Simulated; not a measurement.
# ClFH3NSn: energies of removing a hydrogen in Python

Aim: energies of removing a hydrogen, for ClFH3NSn, run from a script.

Computed with an electronic-structure code through its Python package. Level of theory: PBE/def2-TZVP.

### 1 Starting point

Bond lengths: N1–Sn2 1.999 Å, Sn2–F3 1.940 Å, Sn2–Cl4 2.294 Å, N1–H5 1.045 Å, N1–H6 1.088 Å, Sn2–H7 1.775 Å. Angles: N1–Sn2–F3 109.0°, N1–Sn2–Cl4 111.3°, N1–Sn2–H7 108.8°, F3–Sn2–Cl4 108.6°, F3–Sn2–H7 109.9°, Cl4–Sn2–H7 109.3°, Sn2–N1–H5 109.8°, Sn2–N1–H6 109.4°, H5–N1–H6 102.2°.

The script holds or builds the structure itself.

### 2 The script

The input, bde.py:

```python
# -*- coding: utf-8 -*-
"""Cost of removing each kind of hydrogen from ClFH3NSn, fragments frozen."""

import dft as az


def single_point(molecule, charge=0, unpaired=0):
    calc = (
        molecule.calculation()
        .basis(gaussian="def2-TZVP")  # the orbital basis, by name
        .functional("pbe")
    )
    if charge:
        calc = calc.charge(charge)
    if unpaired:
        calc = calc.spin("collinear", total=unpaired)
    report = calc.run().report
    if report["published_state_doubts"]:
        print("  doubts:", report["published_state_doubts"])
    return report["free_energy_ev"]

def without(molecule, index):
    rest = az.Crystal.molecule()
    for i, site in enumerate(molecule.cartesian_sites):
        if i != index:
            rest = rest.atom(site.symbol, site.position_ang)
    return rest

system = (
    az.Crystal.molecule()
    .atom("N", (-0.4394, 1.2606, 0.0516))
    .atom("Sn", (0.5201, -0.4907, -0.0316))
    .atom("F", (1.4091, -0.6447, -1.7495))
    .atom("Cl", (-0.9358, -2.2485, 0.1997))
    .atom("H", (-1.0058, 1.313, 0.9278))
    .atom("H", (-1.2059, 1.2898, -0.7194))
    .atom("H", (1.7189, -0.5475, 1.2756))
)

whole = single_point(system, 0)
hydrogen = single_point(az.Crystal.molecule().atom("H", (0, 0, 0)), 0, 1)
print(f"E(molecule) = {whole:.5f} eV, E(H) = {hydrogen:.5f} eV")
for index in [5, 6]:
    radical = single_point(without(system, index), 0, 1)
    print(f"H{index}: homolysis {96.485332 * (radical + hydrogen - whole):.1f} kJ/mol")
    anion = single_point(without(system, index), -1)
    print(f"H{index}: loss of a proton {96.485332 * (anion - whole):.1f} kJ/mol")
```

### 3 The calls as engine input

The engine receives this input (first run):

```yaml
crystal:
  periodic: [false, false, false]
  atoms:
    - { symbol: "N", position_ang: [-0.4394, 1.2606, 0.0516] }
    - { symbol: Sn, position_ang: [0.5201, -0.4907, -0.0316] }
    - { symbol: F, position_ang: [1.4091, -0.6447, -1.7495] }
    - { symbol: Cl, position_ang: [-0.9358, -2.2485, 0.1997] }
    - { symbol: H, position_ang: [-1.0058, 1.313, 0.9278] }
    - { symbol: H, position_ang: [-1.2059, 1.2898, -0.7194] }
    - { symbol: H, position_ang: [1.7189, -0.5475, 1.2756] }
basis:
  gaussian:
    orbitals: def2-TZVP
hamiltonian:
  xc: pbe
```

### 4 The run

The run is started by

```
> python bde.py
```

The log of the run:

```text
E(molecule) = -22604.68453 eV, E(H) = -13.59523 eV
H5: homolysis 468.6 kJ/mol
H5: loss of a proton 1547.5 kJ/mol
H6: homolysis 293.9 kJ/mol
H6: loss of a proton 1395.7 kJ/mol
```

Wall time 15 s (1 thread of INTEL XEON PLATINUM 8581C at 2.30GHz (Emerald Rapids), shared host); peak memory 0.28 GiB.

### 5 Inputs of later runs

The engine's inputs for some of the other runs:

Run 2, against run 1:

```diff
@@ -4,7 +4 @@
-    - { symbol: "N", position_ang: [-0.4394, 1.2606, 0.0516] }
-    - { symbol: Sn, position_ang: [0.5201, -0.4907, -0.0316] }
-    - { symbol: F, position_ang: [1.4091, -0.6447, -1.7495] }
-    - { symbol: Cl, position_ang: [-0.9358, -2.2485, 0.1997] }
-    - { symbol: H, position_ang: [-1.0058, 1.313, 0.9278] }
-    - { symbol: H, position_ang: [-1.2059, 1.2898, -0.7194] }
-    - { symbol: H, position_ang: [1.7189, -0.5475, 1.2756] }
+    - { symbol: H, position_ang: [0.0, 0.0, 0.0] }
@@ -15,0 +10,3 @@
+magnetization:
+  spin_polarized: true
+  initial_magnetization: 1.0
```

Run 3, against run 1:

```diff
@@ -9 +8,0 @@
-    - { symbol: H, position_ang: [-1.2059, 1.2898, -0.7194] }
@@ -15,0 +15,3 @@
+magnetization:
+  spin_polarized: true
+  initial_magnetization: 1.0
```

Run 6, against run 1:

```diff
@@ -10 +9,0 @@
-    - { symbol: H, position_ang: [1.7189, -0.5475, 1.2756] }
@@ -15,0 +15 @@
+total_charge: -1.0
```

### 6 What the script built

Run 6 starts from these 6 atoms:

```xyz
6

N    -0.439    1.261    0.052
Sn    0.520   -0.491   -0.032
F     1.409   -0.645   -1.750
Cl   -0.936   -2.248    0.200
H    -1.006    1.313    0.928
H    -1.206    1.290   -0.719
```

### 7 Run by run

From the records of these 6 runs:

| run | system | unpaired or total moment | energy (eV) | <S²> | SCF cycles | CPU time (s) |
| --- | --- | --- | --- | --- | --- | --- |
| 1 | ClFH3NSn | not set | -22604.6845 | 0.00 | 20 | 2.1 |
| 2 | H | 1 | -13.5952 | 0.75 | 8 | 0.03 |
| 3 | ClFH2NSn | 1 | -22586.2321 | 0.75 | 33 | 4.9 |
| 4 | ClFH2NSn, charge -1 | not set | -22588.6454 | 0.00 | 20 | 2 |
| 5 | ClFH2NSn | 1 | -22588.0435 | 0.75 | 25 | 4 |
| 6 | ClFH2NSn, charge -1 | not set | -22590.2192 | 0.00 | 21 | 1.9 |

Totals carry meaning only in balanced differences at one level of theory.

### 8 Outcome

| quantity | value |
| --- | --- |
| weakest bond to hydrogen among those tried (homolysis) | H6 (counted from 0), 293.9 kJ/mol |
| easiest loss of a proton among those tried | H6, 1395.7 kJ/mol |
| runs compared | 6 |

What this shows: The fragments aren't relaxed and zero-point energy is left out, so these aren't bond dissociation enthalpies. Losing a bare proton in the gas phase costs far more than homolysis, as charges must be parted. All 6 runs converged (8 to 33 cycles). Reading the output:
- The geometry is a force-field or estimated start, not a minimum of this method, and the basis set is short of its limit. All parts are taken at fixed geometry, without zero-point energy.
- def2 sets replace the cores of elements past krypton by effective core potentials.
- The spin-orbit lowering of heavy atoms is left out.
- Anions want diffuse functions, which this basis lacks.
